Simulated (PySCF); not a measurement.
**CaCl (SMILES [Cl][Ca]) at 6 levels**

Wanted: a comparison of 6 runs (U-r2SCAN/STO-3G, U-wB97X-V/STO-3G, UB2PLYP/STO-3G, UPBE0/STO-3G, UMP2/STO-3G, UCISD/STO-3G) of CaCl. The job is set up through a Python script.

The calculation is run with PySCF 2.14.0.

15 further runs of the same task are left out: 15 set aside as unsound or not needed.

**1. The molecule**

CaCl has 2 atoms, charge 0, and is taken as a doublet. SMILES: `[Cl][Ca]`. The Cl1–Ca2 distance was set to 3.645 Å, away from the relaxed value.

Bond lengths: Cl1–Ca2 3.645 Å.

**2. A single-point energy at U-r2SCAN/STO-3G (run 1)**

Contents of run.py:

```python
from pyscf import gto, dft

mol = gto.M(
    atom=[
    ('Cl', (-0.000000, 0.000000, -1.247660)),
    ('Ca', (0.000000, -0.000000, 2.397140)),
],
    charge=0,
    basis='sto-3g',
    max_memory=1860,
    spin=1,
    verbose=3,
)

myscf = dft.UKS(mol)
myscf.xc = 'r2scan'
myscf.grids.level = 5
myscf.conv_tol = 1e-10
myscf.kernel()
if not myscf.converged:
    myscf = myscf.newton().run(myscf.mo_coeff, myscf.mo_occ)

e_tot = myscf.e_tot
print(f'total energy: {e_tot:.8f} hartree')
```

Launch:

```bash
$ OMP_NUM_THREADS=1 python run.py
```

Output:

```text
WARN: HOMO -0.145310425841951 >= LUMO -0.145310425841952

WARN: HOMO 0.0240392202047173 >= LUMO 0.0247145118794109

WARN: HOMO -0.0263719700692405 >= LUMO -0.0263719700692381

converged SCF energy = -1125.85904816365  <S^2> = 0.76673761  2S+1 = 2.0166682
total energy: -1125.85904816 hartree
```

Wall time 7.8 s (1 thread of Arm Neoverse V1, shared host); peak memory 0.2 GiB.

**3. A single-point energy at U-wB97X-V/STO-3G (run 2)**

Contents of job.py:

```python
from pyscf import gto, dft

molecule = gto.M(
    atom='Cl -0.000000 0.000000 -1.247660; Ca 0.000000 -0.000000 2.397140',
    max_memory=1860,
    verbose=3,
    spin=1,
    basis='sto-3g',
)

mf = dft.UKS(molecule)
mf.xc = 'wb97x-v'
mf.nlcgrids.level = 1
mf.grids.level = 5
mf.conv_tol = 1e-10
mf.kernel()
if not mf.converged:
    mf = mf.newton().run(mf.mo_coeff, mf.mo_occ)

etot = mf.e_tot
print('E(%s) = %.9f' % ('WB97X-V', etot))
```

Launch:

```bash
$ OMP_NUM_THREADS=1 python job.py
```

Output:

```text
converged SCF energy = -1125.75958318383  <S^2> = 0.78752322  2S+1 = 2.0371777
E(WB97X-V) = -1125.759583184
```

Wall time 11 s (1 thread of Arm Neoverse V1, shared host); peak memory 0.19 GiB.

Runs 3 to 4 aren't shown in full; the table further down has their settings and results.

**4. A single-point energy at UMP2/STO-3G (run 5)**

Contents of calc.py:

```python
from pyscf import gto, scf, mp

mol = gto.Mole()
mol.atom = '''
Cl     0.000000     0.000000    -2.357736
Ca     0.000000     0.000000     4.529938
'''
mol.basis = 'sto-3g'
mol.spin = 1
mol.unit = 'bohr'
mol.max_memory = 1860
mol.verbose = 4
mol.build()

mf = scf.UHF(mol)
mf.conv_tol = 1e-10
mf.kernel()
if not mf.converged:
    mf = mf.newton().run(mf.mo_coeff, mf.mo_occ)

pt = mp.MP2(mf, frozen=10).run()
e_final = pt.e_tot
print('E = %.10f Eh' % e_final)
```

Launch:

```bash
$ OMP_NUM_THREADS=1 python calc.py
```

Output:

```text
PySCF version 2.14.0

[... 90 lines left out ...]
converged SCF energy = -1124.54817900875  <S^2> = 0.87888643  2S+1 = 2.1249813
[... 1 line left out ...]
******** <class 'pyscf.mp.ump2.UMP2'> ********
nocc = (np.int64(9), np.int64(8)), nmo = (12, 12)
frozen orbitals 10
E(UMP2) = -1124.56142744527  E_corr = -0.0132484365163654
E(SCS-UMP2) = -1124.56278929  E_corr = -0.0146102812502198
E_corr(same-spin) = -0.00148597219548309
E_corr(oppo-spin) = -0.0117624643208823
E = -1124.5614274453 Eh
```

It took 0.85 s on 1 thread of Arm Neoverse V1, shared host; peak memory 0.12 GiB.

**5. A single-point energy at UCISD/STO-3G (run 6)**

Contents of input.py:

```python
from pyscf import gto, scf, ci

mol = gto.M(
    atom='''
Cl     0.000000     0.000000    -2.357736
Ca     0.000000     0.000000     4.529938
''',
    spin=1,
    unit='bohr',
    verbose=3,
    basis='sto-3g',
    max_memory=1860,
)

mf = scf.UHF(mol)
mf.conv_tol = 1e-10
mf.kernel()
if not mf.converged:
    mf = mf.newton().run(mf.mo_coeff, mf.mo_occ)

cisd = ci.CISD(mf, frozen=10)
cisd.kernel()
energy = cisd.e_tot
print('E = %.10f Eh' % energy)
```

Launch:

```bash
$ OMP_NUM_THREADS=1 python input.py
```

Output:

```text
converged SCF energy = -1124.54817900875  <S^2> = 0.87888643  2S+1 = 2.1249813
E(UCISD) = -1124.574534343486  E_corr = -0.02635533473285064
E = -1124.5745343435 Eh
```

Wall time 0.83 s (1 thread of Arm Neoverse V1, shared host); peak memory 0.1 GiB.

**6. The series**

```
run             level  nlc grid  frozen core orbitals   energy (Eh)  dipole moment (D) of the reference  HOMO energy (eV)  LUMO energy (eV)  wall time
  1   U-r2SCAN/STO-3G         –                     –  -1125.859048                                6.99             -2.60             -2.09      7.8 s
  2  U-wB97X-V/STO-3G         1                     –  -1125.759583                                6.78             -5.71             -0.25       11 s
  3    UB2PLYP/STO-3G         –                    10  -1125.508170                                1.00             -3.10             -2.54      3.6 s
  4      UPBE0/STO-3G         –                     –  -1125.591037                                6.58             -4.09             -1.79      5.7 s
  5       UMP2/STO-3G         –                    10  -1124.561427                                5.17             -4.83              1.58     0.85 s
  6      UCISD/STO-3G         –                    10  -1124.574534                                5.17             -4.83              1.58     0.83 s
```

**7. Summary of results**

| quantity | value |
| --- | --- |
| run 6: total energy | -1124.57453 Eh |
| run 6: dipole moment (Hartree–Fock density) | 5.17 D |
| run 6: HOMO energy (Hartree–Fock orbitals) (highest over α and β) | -4.83 eV |
| run 6: LUMO energy (Hartree–Fock orbitals) (lowest over α and β) | 1.58 eV |
| run 6: correlation energy (10 core orbitals frozen) | -26.4 mEh |
| run 6: ⟨S²⟩ of the reference determinant | 0.879 |

In words: Over runs 1, 2, 3, 4 the dipole moment (its size) runs from 1.00 D (UB2PLYP/STO-3G) to 6.99 D (U-r2SCAN/STO-3G). The two dipoles point in opposite directions. A double hybrid's value is that of its SCF part. So wide a spread suggests that the runs ended on unlike SCF solutions, not only an effect of the method. Totals of different functionals can't be ranked against each other. In runs 1, 2, 3, 4, 5, 6 the basis is minimal, so the values are rough. Spin contamination of the reference: run 5 ⟨S²⟩ = 0.88, run 6 ⟨S²⟩ = 0.88. All runs together took 30 s, the longest 11 s.
